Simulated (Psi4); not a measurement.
# SiHF3 (SMILES F[SiH](F)F) at B3LYP/cc-pVDZ (sweep point 7)

What is the vertical ionisation energy of SiHF3 at B3LYP/cc-pVDZ (sweep point 7)? 

The results are computed with Psi4 1.11.

4 further runs of the same task are left out: 4 set aside as unsound or not needed.

### Step 1. The structure to begin with

The species is SiHF3 (5 atoms), meant as a singlet with charge 0. SMILES: `F[SiH](F)F`. The shape is that of a PBE0-D4/def2-TZVP optimisation.

Bond lengths: F1–Si2 1.573 Å, Si2–F3 1.573 Å, Si2–F4 1.573 Å, Si2–H5 1.461 Å. Angles: F1–Si2–F3 108.3°, F1–Si2–F4 108.3°, F3–Si2–F4 108.3°, F1–Si2–H5 110.7°, F3–Si2–H5 110.7°, F4–Si2–H5 110.7°.

### Step 2. The energy at B3LYP/cc-pVDZ (sweep point 7)

f3hsi.in reads:

```
memory 1600 mb

molecule geom {
  0 1
  F     -0.84489655    -0.15533549     2.81814857
  Si     0.07691185     0.00321253    -0.00340151
  F     -1.12835547     2.42149506    -1.24192801
  F     -0.93711519    -2.38729101    -1.44979788
  H      2.83345535     0.11791891    -0.12302117
  units au
  symmetry c1
}

set {
  basis cc-pVDZ
  puream true
  scf_type pk
  dft_radial_points 99
  dft_spherical_points 590
  d_convergence 1e-10
  e_convergence 1e-10
}

energy("b3lyp")
print_variables()
```

Started as:

```
psi4 f3hsi.in f3hsi.out -n 1
```

f3hsi.out:

```text
[...]
  Running in c1 symmetry.
[...]
  Nuclear repulsion =  188.407850502799874
[...]
  Multiplicity = 1
[...]
  Nalpha       = 21
  Nbeta        = 21
[...]
    Number of basis functions: 65
[...]
   @RKS iter   1:  -589.69906406704388   -3.49022e-01   9.11636e-03 ADIIS/DIIS
[...]
   @RKS iter  11:  -589.80758886700517    1.02318e-12   3.98941e-11 DIIS
[...]
    Orbital Energies [Eh]
    ---------------------
    Doubly Occupied:
       1A    -66.272894     2A    -24.718545     3A    -24.718536
       4A    -24.718513     5A     -5.410852     6A     -3.771241
       7A     -3.771239     8A     -3.767049     9A     -1.243746
      10A     -1.214461    11A     -1.214429    12A     -0.603783
      13A     -0.522713    14A     -0.522702    15A     -0.511651
      16A     -0.468463    17A     -0.468455    18A     -0.444887
      19A     -0.444867    20A     -0.428345    21A     -0.396337
[...]
  @RKS Final Energy:  -589.80758886700517
   => Energetics <=
    Nuclear Repulsion Energy =            188.4078505027998744
    One-Electron Energy =               -1194.6349452108722744
    Two-Electron Energy =                 459.1104870040344963
    DFT Exchange-Correlation Energy =     -42.6909811629672546
    Empirical Dispersion Energy =           0.0000000000000000
    VV10 Nonlocal Energy =                  0.0000000000000000
    Total Energy =                       -589.8075888670051654
[...]
 Multipole Moments:
 ------------------------------------------------------------------------------------
     Multipole            Electronic (a.u.)      Nuclear  (a.u.)        Total (a.u.)
 ------------------------------------------------------------------------------------
 L = 1.  Multiply by 2.5417464519 to convert [e a0] to [Debye]
 Dipole X            :         -1.7563114            2.2804039            0.5240924
 Dipole Y            :         -0.0730746            0.0949100            0.0218354
 Dipole Z            :          0.0760938           -0.0990473           -0.0229535
 Magnitude           :                                                    0.5250491
[...]
```

Wall time 27 s (1 thread of AMD EPYC 7R43 (Zen 3), shared host); peak memory 0.75 GiB.

### Step 3. The doublet cation at the same level

f3hsi.dat reads:

```
memory 1600 mb

molecule molecule1 {
  1 2
  F     -0.84489655    -0.15533549     2.81814857
  Si     0.07691185     0.00321253    -0.00340151
  F     -1.12835547     2.42149506    -1.24192801
  F     -0.93711519    -2.38729101    -1.44979788
  H      2.83345535     0.11791891    -0.12302117
  units bohr
  symmetry c1
}

set basis cc-pVDZ
set reference uks
set puream true
set scf_type pk
set dft_radial_points 99
set dft_spherical_points 590
set d_convergence 1e-10
set e_convergence 1e-10
set maxiter 150

result, w = energy("b3lyp", return_wfn=True)
```

Started as:

```
psi4 f3hsi.dat f3hsi.out -n 1
```

f3hsi.out:

```text
[...]
  Running in c1 symmetry.
[...]
  Nuclear repulsion =  188.407850502799874
[...]
  Multiplicity = 2
[...]
  Nalpha       = 21
  Nbeta        = 20
[...]
    Number of basis functions: 65
[...]
   @UKS iter   1:  -589.18781202721721    1.62230e-01   8.06764e-03 DIIS/ADIIS
[...]
   @UKS iter  18:  -589.29649299502182   -4.54747e-13   9.58045e-11 DIIS
[...]
   @S^2 Observed:                7.568339124E-01
[...]
    Orbital Energies [Eh]
    ---------------------
    Alpha Occupied:
       1A    -66.590922     2A    -25.022514     3A    -25.022501
       4A    -25.022492     5A     -5.728895     6A     -4.088429
       7A     -4.087910     8A     -4.087910     9A     -1.538020
      10A     -1.508842    11A     -1.508832    12A     -0.914497
      13A     -0.822420    14A     -0.810302    15A     -0.810298
      16A     -0.756221    17A     -0.756216    18A     -0.741753
      19A     -0.731234    20A     -0.731231    21A     -0.710710
    Alpha Virtual:
      22A     -0.236122    23A     -0.225420    24A     -0.225409
      25A     -0.140623    26A     -0.037270    27A      0.067697
[...]
  @UKS Final Energy:  -589.29649299502182
   => Energetics <=
    Nuclear Repulsion Energy =            188.4078505027998744
    One-Electron Energy =               -1182.1259090636162910
    Two-Electron Energy =                 446.7531125717173381
    DFT Exchange-Correlation Energy =     -42.3315470059227863
    Empirical Dispersion Energy =           0.0000000000000000
    VV10 Nonlocal Energy =                  0.0000000000000000
    Total Energy =                       -589.2964929950218220
[...]
 Multipole Moments:
 ------------------------------------------------------------------------------------
     Multipole            Electronic (a.u.)      Nuclear  (a.u.)        Total (a.u.)
 ------------------------------------------------------------------------------------
 L = 1.  Multiply by 2.5417464519 to convert [e a0] to [Debye]
 Dipole X            :         -0.6454791            2.2804039            1.6349248
 Dipole Y            :         -0.0268919            0.0949100            0.0680180
 Dipole Z            :          0.0280748           -0.0990473           -0.0709726
 Magnitude           :                                                    1.6378775
[...]
```

Wall time 40 s (1 thread of AMD EPYC 7R43 (Zen 3), shared host); peak memory 0.76 GiB.

### Step 4. Outcome

Level: B3LYP/cc-pVDZ (sweep point 7).

| quantity | value |
| --- | --- |
| singlet SiHF3: total energy | -589.80759 Eh |
| singlet SiHF3: dipole moment | 1.33 D |
| singlet SiHF3: HOMO energy | -10.78 eV |
| singlet SiHF3: LUMO energy | 1.39 eV |
| singlet SiHF3: HOMO–LUMO gap | 12.17 eV |
| doublet cation: total energy | -589.29649 Eh |
| doublet cation: HOMO energy (highest over α and β) | -19.17 eV |
| doublet cation: LUMO energy (lowest over α and β) | -16.96 eV |
| doublet cation: ⟨S²⟩ | 0.757 |
| vertical ionisation energy (to the doublet cation) | 13.908 eV |

**Reading.** The vertical ionisation energy comes to 13.91 eV (1342 kJ/mol). The negative HOMO energy of the first species, 10.78 eV, lies 3.12 eV below that difference.
